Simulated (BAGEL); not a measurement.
**CH7BN2 (SMILES CB(N)N) at PBE0/def2-SVP (density fitting with qzvpp-jkfit)**

Aim: the energy change on altering one bond length of CH7BN2 at PBE0/def2-SVP (density fitting with qzvpp-jkfit), from 2 runs. 

Program for the calculation: BAGEL 1.2.2.

1 further run of the same task is left out (set aside as unsound or not needed). Runs told in other sessions of the task aren't counted.

## (1) The molecule

CH7BN2 has 11 atoms, charge 0, and is taken as a singlet. SMILES: `CB(N)N`. Geometry: relaxed at PBE0-D4/def2-TZVP.

Bond lengths: C1–B2 1.582 Å, B2–N3 1.416 Å, B2–N4 1.416 Å, C1–H5 1.093 Å, C1–H6 1.093 Å, C1–H7 1.096 Å, N3–H8 1.004 Å, N3–H9 1.003 Å, N4–H10 1.003 Å, N4–H11 1.004 Å. Some angles: C1–B2–N3 119.8°, C1–B2–N4 119.8°, N3–B2–N4 120.4°, B2–C1–H5 112.5°, B2–C1–H6 112.6°, B2–C1–H7 110.2°, B2–N3–H8 124.4°, B2–N3–H9 122.1°, B2–N4–H10 122.1°, B2–N4–H11 124.4°.

## (2) A single-point energy at PBE0/def2-SVP (density fitting with qzvpp-jkfit)

Input file dft.json:

```json
{ "bagel" : [

{
  "title" : "molecule",
  "basis" : "svp",
  "df_basis" : "qzvpp-jkfit",
  "angstrom" : true,
  "geometry" : [
    { "atom" : "C", "xyz" : [      -0.697600,       1.164600,      -0.169800 ] },
    { "atom" : "B", "xyz" : [       0.096800,      -0.189500,       0.024000 ] },
    { "atom" : "N", "xyz" : [       0.158900,      -0.791900,       1.303700 ] },
    { "atom" : "N", "xyz" : [       0.762500,      -0.778300,      -1.078100 ] },
    { "atom" : "H", "xyz" : [      -1.103000,       1.271700,      -1.179500 ] },
    { "atom" : "H", "xyz" : [      -1.529900,       1.266600,       0.531700 ] },
    { "atom" : "H", "xyz" : [      -0.033800,       2.019900,      -0.001700 ] },
    { "atom" : "H", "xyz" : [       0.670200,      -1.631100,       1.510900 ] },
    { "atom" : "H", "xyz" : [      -0.304800,      -0.397700,       2.100700 ] },
    { "atom" : "H", "xyz" : [       0.733200,      -0.374600,      -1.995600 ] },
    { "atom" : "H", "xyz" : [       1.313000,      -1.616700,      -1.025700 ] }
  ]
},

{
  "title" : "ks",
  "xc_func" : "pbe0"
},

{
  "title" : "print",
  "file" : "orbitals.molden",
  "orbitals" : true
}

]}
```

Launch:

```sh
BAGEL_NUM_THREADS=1 BAGEL dft.json > dft.out
```

Output:

```text
* using 1 threads per process

  ===============================================================
  ===============================================================

  *** Geometry ***

  { "atom" : "C", "xyz" : [     -1.318273,      2.200775,     -0.320875 ] },
  { "atom" : "B", "xyz" : [      0.182925,     -0.358103,      0.045353 ] },
  { "atom" : "N", "xyz" : [      0.300277,     -1.496474,      2.463636 ] },
  { "atom" : "N", "xyz" : [      1.440916,     -1.470774,     -2.037314 ] },
  { "atom" : "H", "xyz" : [     -2.084368,      2.403165,     -2.228932 ] },
  { "atom" : "H", "xyz" : [     -2.891092,      2.393527,      1.004767 ] },
  { "atom" : "H", "xyz" : [     -0.063873,      3.817058,     -0.003213 ] },
  { "atom" : "H", "xyz" : [      1.266494,     -3.082332,      2.855187 ] },
  { "atom" : "H", "xyz" : [     -0.575989,     -0.751544,      3.969748 ] },
  { "atom" : "H", "xyz" : [      1.385547,     -0.707891,     -3.771137 ] },
  { "atom" : "H", "xyz" : [      2.481210,     -3.055120,     -1.938292 ] },

  Number of auxiliary basis functions:      430

  Since a DF basis is specified, we compute 2- and 3-index integrals:
    o Being stored without compression. Storage requirement is 0.028 GB

  Number of basis functions:       91
  Number of electrons      :       32

    * METHOD: MOLECULE                             0.15

  *** Kohn-Sham DFT ***

    * Removing 20994 points whose weight is below 1.00e-10
    * Grid points: 142972

  === Nuclear Repulsion ===
   115.9972671056

       - DIIS with orbital gradients will be used.

  === KS iteration (pbe0 / svp) ===
      0       -144.14568130          0.11504116           0.27
      1       -106.71410550          0.14971684           0.26
      2       -140.76593008          0.13807126           0.27
      3       -166.98208121          0.07741653           0.27
      4       -175.47382154          0.04120497           0.27
      5       -176.32757567          0.01337235           0.27
      6       -176.27680095          0.01778340           0.27
      7       -176.37435502          0.01054958           0.27
      8       -176.42734393          0.00173282           0.27
      9       -176.42871718          0.00029769           0.27
     10       -176.42875113          0.00014043           0.27
     11       -176.42875996          0.00001131           0.27
     12       -176.42876001          0.00000239           0.27
     13       -176.42876001          0.00000106           0.27
     14       -176.42876001          0.00000088           0.27
     15       -176.42876001          0.00000004           0.27
     16       -176.42876001          0.00000002           0.27
     17       -176.42876001          0.00000001           0.28
    * SCF iteration converged.

    * Permanent dipole moment:
           (   -0.280457,     0.387462,    -0.068807) a.u.

    * METHOD: KS                                   5.57

    * METHOD: PRINT                                0.01

  ===============================================================
```

It took 6 s on 1 thread of Arm Neoverse V2, shared host; peak memory 0.56 GiB.

## (3) The distorted shape

Input file job.json:

```json
{ "bagel": [

{
  "title": "molecule",
  "basis": "svp",
  "df_basis": "qzvpp-jkfit",
  "angstrom": "true",
  "geometry": [
    { "atom": "C", "xyz": [   -0.636790,    1.148535,   -0.018345 ] },
    { "atom": "B", "xyz": [    0.157610,   -0.205565,    0.175455 ] },
    { "atom": "N", "xyz": [    0.219710,   -0.807965,    1.455155 ] },
    { "atom": "N", "xyz": [    0.823310,   -0.794365,   -0.926645 ] },
    { "atom": "H", "xyz": [   -1.103000,    1.271700,   -1.179500 ] },
    { "atom": "H", "xyz": [   -1.469090,    1.250535,    0.683155 ] },
    { "atom": "H", "xyz": [    0.027010,    2.003835,    0.149755 ] },
    { "atom": "H", "xyz": [    0.731010,   -1.647165,    1.662355 ] },
    { "atom": "H", "xyz": [   -0.243990,   -0.413765,    2.252155 ] },
    { "atom": "H", "xyz": [    0.794010,   -0.390665,   -1.844145 ] },
    { "atom": "H", "xyz": [    1.373810,   -1.632765,   -0.874245 ] }
  ]
},
{ "title": "ks", "xc_func": "pbe0" },
{ "title": "print", "file": "orbitals.molden", "orbitals": "true" }

]}
```

Launch:

```sh
BAGEL_NUM_THREADS=1 BAGEL job.json > job.out
```

Output:

```text
* using 1 threads per process

  ===============================================================
  ===============================================================

  *** Geometry ***

  { "atom" : "C", "xyz" : [     -1.203359,      2.170417,     -0.034667 ] },
  { "atom" : "B", "xyz" : [      0.297840,     -0.388462,      0.331562 ] },
  { "atom" : "N", "xyz" : [      0.415192,     -1.526833,      2.749844 ] },
  { "atom" : "N", "xyz" : [      1.555830,     -1.501132,     -1.751105 ] },
  { "atom" : "H", "xyz" : [     -2.084368,      2.403165,     -2.228932 ] },
  { "atom" : "H", "xyz" : [     -2.776178,      2.363169,      1.290976 ] },
  { "atom" : "H", "xyz" : [      0.051042,      3.786699,      0.282996 ] },
  { "atom" : "H", "xyz" : [      1.381409,     -3.112691,      3.141396 ] },
  { "atom" : "H", "xyz" : [     -0.461074,     -0.781903,      4.255956 ] },
  { "atom" : "H", "xyz" : [      1.500461,     -0.738250,     -3.484929 ] },
  { "atom" : "H", "xyz" : [      2.596125,     -3.085479,     -1.652084 ] },

  Number of auxiliary basis functions:      430

  Since a DF basis is specified, we compute 2- and 3-index integrals:
    o Being stored without compression. Storage requirement is 0.028 GB

  Number of basis functions:       91
  Number of electrons      :       32

    * METHOD: MOLECULE                             0.15

  *** Kohn-Sham DFT ***

    * Removing 20750 points whose weight is below 1.00e-10
    * Grid points: 143216

  === Nuclear Repulsion ===
   115.4293026820

       - DIIS with orbital gradients will be used.

  === KS iteration (pbe0 / svp) ===
      0       -144.27496723          0.11470542           0.27
      1       -107.52196083          0.15087726           0.26
      2       -141.06323926          0.13791089           0.27
      3       -167.42398104          0.07667110           0.27
      4       -175.36724181          0.04212486           0.27
      5       -176.28850389          0.01477587           0.27
      6       -176.22729643          0.01973930           0.27
      7       -176.33841108          0.01261336           0.27
      8       -176.41575622          0.00196273           0.26
      9       -176.41753361          0.00043367           0.26
     10       -176.41759470          0.00024485           0.27
     11       -176.41762018          0.00005792           0.27
     12       -176.41762137          0.00002715           0.27
     13       -176.41762168          0.00000661           0.27
     14       -176.41762169          0.00000504           0.27
     15       -176.41762170          0.00000059           0.27
     16       -176.41762170          0.00000019           0.27
     17       -176.41762170          0.00000012           0.27
     18       -176.41762170          0.00000002           0.28
     19       -176.41762170          0.00000001           0.27
     20       -176.41762170          0.00000000           0.27
    * SCF iteration converged.

    * Permanent dipole moment:
           (   -0.301247,     0.401030,    -0.119748) a.u.

    * METHOD: KS                                   6.25

    * METHOD: PRINT                                0.01

  ===============================================================
```

It took 6.6 s on 1 thread of Arm Neoverse V2, shared host; peak memory 0.56 GiB.

## (4) Summary of results

At PBE0/def2-SVP (density fitting with qzvpp-jkfit):

```
                                                         quantity          value
                                        first shape: total energy  -176.42876 Eh
                                       first shape: dipole moment         1.23 D
                                         first shape: HOMO energy       -6.45 eV
                                         first shape: LUMO energy        1.81 eV
                                       first shape: HOMO–LUMO gap        8.26 eV
                                    distorted shape: total energy  -176.41762 Eh
                                   distorted shape: dipole moment         1.31 D
                                     distorted shape: HOMO energy       -6.46 eV
                                     distorted shape: LUMO energy        1.70 eV
                                   distorted shape: HOMO–LUMO gap        8.16 eV
energy change with the C1–H5 bond stretched from 1.093 to 1.257 Å       0.303 eV
```

In words: With the C1–H5 bond stretched from 1.093 to 1.257 Å the energy rises by 0.30 eV (7.0 kcal/mol). The first shape isn't relaxed at this level, so the change isn't measured from a minimum.
